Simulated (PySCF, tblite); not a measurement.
# C₄H₁₃ClGeSi: geometry, infrared bands and NMR shifts

Wanted: the infrared bands and NMR shifts of C₄H₁₃ClGeSi (`CC(C)[SiH2][CH2][GeH2][Cl]`), by calculation.

Computed with tblite 0.8.0 and PySCF 2.14.0, with density-fitted response routines of our own, on a single molecule in the gas phase. Atoms are numbered from 0 throughout.

## 1. Starting geometry

20 atoms, charge 0, multiplicity 1; geometry from: force field or distance geometry start.

Bonds of the start (Å): C0–C1 1.53, C1–C2 1.51, C1–Si3 1.89, Si3–C4 1.86, C4–Ge5 1.95, Ge5–Cl6 2.17, C0–H7 1.12, C0–H8 1.11, C0–H9 1.11, C1–H10 1.11, C2–H11 1.12, C2–H12 1.10, C2–H13 1.11, Si3–H14 1.48, Si3–H15 1.48, C4–H16 1.11, C4–H17 1.10, Ge5–H18 1.54, Ge5–H19 1.55.

## 2. Optimising the geometry with GFN2-xTB

The job: settings as JSON, then the geometry in Å.

```
{"job": {"kind": "relax", "xc": "GFN2-xTB", "basis": "xTB"}, "charge": 0, "multiplicity": 1}
C     -1.645400    -1.465800     1.277400
C     -0.810300    -0.703500     0.244200
C     -1.677200    -0.101600    -0.834600
Si     0.204100     0.636100     1.107300
C      1.264000     1.582300    -0.087100
Ge     2.472700     0.383200    -1.034800
Cl     3.739000    -0.654800     0.384100
H     -2.367200    -0.772500     1.780300
H     -2.217500    -2.278800     0.779000
H     -1.006300    -1.925900     2.054900
H     -0.102100    -1.427300    -0.216900
H     -2.284000    -0.896200    -1.335600
H     -1.062500     0.393600    -1.600600
H     -2.379600     0.652200    -0.410700
H      1.067000     0.010100     2.127500
H     -0.711200     1.564500     1.801500
H      0.617200     2.104500    -0.826800
H      1.856600     2.333900     0.460700
H      1.664600    -0.638500    -1.856700
H      3.372700     1.215200    -1.985800
```

On the command line:

```bash
$ OMP_NUM_THREADS=1 python probes_run.py task.json out
```

The driver reads the jobs from task.json and runs them one after another.

The log of the run:

```text
step      E/eV     max force
  0    -637.56781    1.256
  1    -637.66591    0.645
  2    -637.69884    0.443
  3    -637.71551    0.308
  4    -637.72837    0.257
  5    -637.73482    0.210
  6    -637.73992    0.169
  7    -637.74345    0.141
  8    -637.74629    0.107
  9    -637.74867    0.125
 10    -637.75082    0.108
 11    -637.75263    0.101
 12    -637.75410    0.097
 13    -637.75529    0.087
 14    -637.75628    0.073
 15    -637.75700    0.053
 16    -637.75746    0.053
 17    -637.75786    0.058
 18    -637.75839    0.059
 19    -637.75908    0.067
 20    -637.75985    0.070
 21    -637.76055    0.068
 22    -637.76110    0.077
 23    -637.76154    0.053
 24    -637.76188    0.041
 25    -637.76215    0.037
 26    -637.76241    0.058
 27    -637.76264    0.058
 28    -637.76282    0.036
 29    -637.76297    0.032
 30    -637.76311    0.032
 31    -637.76325    0.036
 32    -637.76340    0.033
 33    -637.76354    0.031
 34    -637.76369    0.032
 35    -637.76385    0.030
 36    -637.76399    0.031
 37    -637.76408    0.019
 38    -637.76414    0.020
 39    -637.76421    0.023
 40    -637.76432    0.033
 41    -637.76447    0.036
 42    -637.76461    0.024
 43    -637.76470    0.021
 44    -637.76477    0.020
 45    -637.76485    0.026
 46    -637.76496    0.030
 47    -637.76505    0.027
 48    -637.76512    0.017
 49    -637.76518    0.019
 50    -637.76524    0.023
 51    -637.76532    0.025
 52    -637.76537    0.021
 53    -637.76541    0.016
 54    -637.76546    0.020
 55    -637.76552    0.026
 56    -637.76562    0.034
 57    -637.76577    0.033
 58    -637.76594    0.034
 59    -637.76615    0.038
 60    -637.76638    0.038
 61    -637.76658    0.044
 62    -637.76672    0.026
 63    -637.76681    0.023
 64    -637.76688    0.020
 65    -637.76696    0.033
 66    -637.76704    0.032
 67    -637.76710    0.017
 68    -637.76715    0.017
 69    -637.76719    0.018
 70    -637.76725    0.026
 71    -637.76733    0.025
 72    -637.76743    0.020
 73    -637.76751    0.020
 74    -637.76758    0.019
 75    -637.76764    0.020
 76    -637.76770    0.017
 77    -637.76775    0.017
 78    -637.76779    0.017
 79    -637.76783    0.016
 80    -637.76789    0.019
 81    -637.76796    0.023
 82    -637.76805    0.021
 83    -637.76815    0.019
 84    -637.76824    0.020
 85    -637.76834    0.028
 86    -637.76843    0.025
 87    -637.76849    0.017
 88    -637.76853    0.013
 89    -637.76857    0.015
 90    -637.76862    0.020
 91    -637.76867    0.018
 92    -637.76870    0.013
 93    -637.76873    0.011
 94    -637.76875    0.011
 95    -637.76878    0.010
 96    -637.76879    0.008
```

Step by step: (not every step is listed)

```
step  energy from step 0 (eV)  largest force (eV/Å)
   0                   0.0000                1.2562
   1                  -0.0981                0.6445
   2                  -0.1310                0.4431
   3                  -0.1477                0.3080
   4                  -0.1606                0.2569
   5                  -0.1670                0.2098
   6                  -0.1721                0.1685
   7                  -0.1756                0.1415
   8                  -0.1785                0.1073
  16                  -0.1897                0.0526
  24                  -0.1941                0.0411
  32                  -0.1956                0.0329
  40                  -0.1965                0.0329
  48                  -0.1973                0.0173
  56                  -0.1978                0.0335
  64                  -0.1991                0.0205
  72                  -0.1996                0.0200
  80                  -0.2001                0.0194
  88                  -0.2007                0.0132
  91                  -0.2009                0.0179
  92                  -0.2009                0.0131
  93                  -0.2009                0.0114
  94                  -0.2009                0.0107
  95                  -0.2010                0.0104
  96                  -0.2010                0.0082
```

Distances of close pairs at the start and the end, largest changes first:

```
   bond  before (Å)  after (Å)  change (Å)
Ge5–Cl6       2.167      2.102      -0.065
 Si3–C4       1.856      1.904      +0.048
  C0–H7       1.120      1.088      -0.032
Ge5–H19       1.551      1.521      -0.030
 C2–H11       1.118      1.090      -0.029
 C2–H13       1.114      1.088      -0.026
Ge5–H18       1.540      1.515      -0.026
 C4–H16       1.113      1.088      -0.025
```

The final coordinates are the input of the step that follows.

## 3. Vibrational analysis with GFN2-xTB

The job: settings as JSON, then the geometry in Å.

```
{"job": {"kind": "ir", "xc": "GFN2-xTB", "basis": "xTB"}, "charge": 0, "multiplicity": 1}
C     -1.684058    -1.466613     1.287431
C     -0.785645    -0.705048     0.318250
C     -1.608623    -0.172789    -0.852852
Si     0.162956     0.688341     1.215423
C      1.294357     1.595397    -0.018108
Ge     2.412203     0.412563    -1.133424
Cl     3.632296    -0.788673     0.085689
H     -2.433051    -0.801432     1.711816
H     -2.200634    -2.280123     0.779379
H     -1.103269    -1.887949     2.104175
H     -0.050439    -1.414092    -0.084736
H     -2.133395    -0.985410    -1.354252
H     -0.971112     0.320195    -1.585752
H     -2.350389     0.543536    -0.504763
H      0.966525     0.117988     2.303027
H     -0.780268     1.675500     1.765541
H      0.700970     2.223730    -0.678817
H      1.954493     2.259474     0.538350
H      1.626631    -0.523471    -2.028246
H      3.345304     1.199554    -2.040857
```

The log of the run:

```text
mode    cm-1     km/mol
  1      22.4      0.50
  2      56.1      0.14
  3      71.3      0.62
  4      81.8      0.28
  5     159.7      2.85
  6     171.6      0.70
  7     220.3      0.14
  8     232.2      0.12
  9     274.9      1.51
 10     302.4      0.68
 11     372.0     38.97
 12     380.4      3.13
 13     419.9     42.06
 14     468.3     18.52
 15     536.0     39.60
 16     583.5      5.61
 17     615.3      2.97
 18     633.7     89.01
 19     657.7     65.90
 20     700.8    356.21
 21     727.5    265.59
 22     774.4    215.14
 23     779.8    282.17
 24     840.5    170.33
 25     945.0      8.32
 26     948.2     13.81
 27     993.5      0.51
 28     995.2      8.43
 29    1038.0     13.39
 30    1100.0     72.06
 31    1134.1      2.27
 32    1178.6      1.78
 33    1276.3      3.89
 34    1303.4      0.31
 35    1411.0      3.00
 36    1424.1      0.84
 37    1432.0      0.68
 38    1498.6      0.02
 39    1506.7      2.25
 40    1510.4      1.61
 41    1513.9      3.66
 42    1827.2    294.10
 43    1896.6    452.52
 44    2194.1    413.96
 45    2229.9    245.38
 46    2890.5     77.97
 47    2974.6     32.97
 48    2989.7     16.13
 49    3002.6     21.38
 50    3008.2     74.02
 51    3010.7     39.06
 52    3023.9      3.04
 53    3029.0     78.45
 54    3038.2     30.04
```

Which atoms move in the most intense modes:

```
cm⁻¹  km/mol                                  atoms
 701   356.2  H18 25 %, H19 19 %, H15 17 %, C4 13 %
 728   265.6            H14 23 %, C4 23 %, H15 18 %
 774   215.1                     H15 47 %, H14 43 %
 780   282.2                      C4 34 %, Si3 32 %
1827   294.1                     H19 79 %, H18 20 %
1897   452.5                     H18 78 %, H19 20 %
2194   414.0                               H15 96 %
2230   245.4                               H14 96 %
```

## 4. NMR shieldings: PBE0/pcSseg-1

Settings changed since step 3:

```diff
@@ -1,2 +1,2 @@
-{"job": {"kind": "ir", "xc": "GFN2-xTB", "basis": "xTB"}, "charge": 0, "multiplicity": 1}
+{"job": {"kind": "nmr", "xc": "PBE0", "basis": "pcSseg-1"}, "charge": 0, "multiplicity": 1}
 C     -1.684058    -1.466613     1.287431
```

With the program's defaults for keys left out, this is: GIAO PBE0/pcSseg-1 NMR shielding, non-relativistic, gas phase.

The log of the run:

```text
coarse grid: 73000 points
cycle   1  E = -2985.8850758228  dE = -3.096e-01  |g| = 9.889e-01  |ddm| = 3.932e+00
cycle   2  E = -2985.8349885816  dE =  5.009e-02  |g| = 1.077e+00  |ddm| = 1.279e+00
cycle   3  E = -2985.9912550052  dE = -1.563e-01  |g| = 8.234e-02  |ddm| = 7.941e-01
cycle   4  E = -2985.9924932153  dE = -1.238e-03  |g| = 2.416e-02  |ddm| = 9.585e-02
cycle   5  E = -2985.9926398883  dE = -1.467e-04  |g| = 5.178e-03  |ddm| = 2.664e-02
cycle   6  E = -2985.9926456608  dE = -5.772e-06  |g| = 1.535e-03  |ddm| = 5.795e-03
final grid: 151384 points
cycle   7  E = -2985.9926321094  dE =  9.464e-08  |g| = 1.845e-03  |ddm| = 4.917e-03
cycle   8  E = -2985.9926315104  dE =  5.990e-07  |g| = 2.448e-03  |ddm| = 4.373e-03
cycle   9  E = -2985.9926330158  dE = -1.505e-06  |g| = 1.779e-04  |ddm| = 2.442e-03
cycle  10  E = -2985.9926330230  dE = -7.163e-09  |g| = 2.519e-05  |ddm| = 2.050e-04
cycle  11  E = -2985.9926330231  dE = -1.228e-10  |g| = 6.079e-06  |ddm| = 2.492e-05
converged SCF energy = -2985.9926330231

GIAO shielding tensors (ppm)
atom      isotropic    diamagn.    paramagn.     s11        s22        s33       span
  0 C      166.054     245.923     -79.868    150.714    158.698    188.750     38.036
  1 C      171.690     252.108     -80.419    164.422    171.843    178.804     14.382
  2 C      166.338     249.468     -83.130    155.049    158.438    185.528     30.478
  3 Si     382.531     881.888    -499.357    344.676    366.538    436.379     91.703
  4 C      188.164     256.960     -68.796    176.416    187.072    201.004     24.588
  5 Ge    1356.907    2755.646   -1398.739   1205.940   1348.614   1516.165    310.224
  6 Cl    1043.581    1149.012    -105.431   1003.517   1033.954   1093.271     89.754
  7 H       30.871      29.826       1.044     26.772     28.785     37.055     10.284
  8 H       30.423      29.302       1.122     25.886     27.646     37.737     11.851
  9 H       30.369      29.703       0.666     25.119     28.660     37.329     12.210
 10 H       30.493      34.799      -4.307     25.731     29.704     36.042     10.311
 11 H       30.457      31.147      -0.690     26.359     27.357     37.656     11.297
 12 H       30.517      33.294      -2.776     24.739     31.423     35.389     10.650
 13 H       30.960      31.799      -0.840     27.364     28.456     37.059      9.695
 14 H       27.356      30.891      -3.535     23.616     26.698     31.753      8.137
 15 H       27.648      30.778      -3.130     23.711     26.154     33.080      9.369
 16 H       31.580      32.671      -1.091     26.317     28.654     39.768     13.451
 17 H       31.189      29.650       1.539     25.699     28.621     39.247     13.549
 18 H       26.389      29.793      -3.404     20.079     22.375     36.712     16.633
 19 H       26.236      27.397      -1.161     18.621     21.441     38.645     20.024
```

Wall time 24 s (1 thread of AMD EPYC 9R45, shared host); peak memory 0.95 GiB.

Shifts follow as δ = σ(reference) − σ, with reference shieldings (ppm) from runs at the same level and on the same kind of geometry: 1H TMS 31.72, 13C TMS 186.9, 29Si TMS 349.2, 73Ge GeMe4 1331, 35Cl HCl 950. The references are single molecules in the gas phase. Atoms listed in one row are averaged.

```
                    atoms                                 environment  σ (ppm)  δ (ppm)
                   C0, C2                               methyl carbon    166.2     20.7
                       C1                         sp3 CH bonded to Si    171.7     15.2
                       C4                 sp3 CH2 bonded to Ge and Si    188.2     -1.2
                 H18, H19     hydrogen on a germanium bonded to C, Cl    26.31     5.40
                 H14, H15         hydrogen on a silicon bonded to 2 C    27.50     4.21
                      H10          hydrogen on an sp3 CH bonded to Si    30.49     1.22
H7, H8, H9, H11, H12, H13                 hydrogen on a methyl carbon    30.60     1.12
                 H16, H17  hydrogen on an sp3 CH2 bonded to Ge and Si    31.38     0.33
                      Si3                  silicon bonded to 2 C, 2 H    382.5    -33.4
                      Ge5              germanium bonded to C, Cl, 2 H     1357      -26
                      Cl6                       chlorine bonded to Ge     1044      -94
```

The run also stored atomic charges by several schemes (e):

```
 atoms  Mulliken    IAO  Hirshfeld  ESP fit
C0, C2     -0.23  -0.41      -0.12    -0.54
    C1     -0.64  -0.36      -0.10     0.37
   Si3      0.69   0.75       0.33     0.31
    C4     -0.80  -0.79      -0.24    -0.45
   Ge5      0.44   0.69       0.36     0.30
   Cl6     -0.34  -0.32      -0.16    -0.21
```

Mayer bond orders: C0–C1 1.04, C1–C2 1.03, C1–Si3 0.88, Si3–C4 0.87, C4–Ge5 0.98, Ge5–Cl6 0.95.

## 5. Results

| quantity | value |
| --- | --- |
| strongest single infrared mode (GFN2-xTB) | 1897 cm⁻¹, 453 km/mol |
| zero-point energy (GFN2-xTB) | 94.9 kcal/mol |
| 13C shifts against TMS (PBE0/pcSseg-1, means over atoms taken as alike) | 20.7, 15.2, -1.2 ppm |
| 1H shifts against TMS (PBE0/pcSseg-1, means over atoms taken as alike) | 5.40, 4.21, 1.22, 1.12, 0.33 ppm |
| 29Si shifts against TMS (PBE0/pcSseg-1) | -33.4 ppm |
| 73Ge shifts against GeMe4 (PBE0/pcSseg-1) | -26 ppm |
| 35Cl shifts against HCl (PBE0/pcSseg-1) | -94 ppm |

**Reading.** Relaxing lowered the energy by 0.201 eV in 96 steps; the close pair that moved most is Ge5–Cl6, from 2.167 to 2.102 Å. All 54 modes are real, so the xTB geometry is a minimum. The strongest single mode, at 1897 cm⁻¹, moves mainly H18. Unscaled tight-binding wavenumbers are off by several per cent, some by more. Its intensities can rank the bands wrongly. At PBE0/pcSseg-1: Shielding is most anisotropic at Ge5 (span 310 ppm, paramagnetic term -1399 ppm). Spin-orbit coupling is left out, which matters for shieldings and couplings at and beside the heavy atoms.
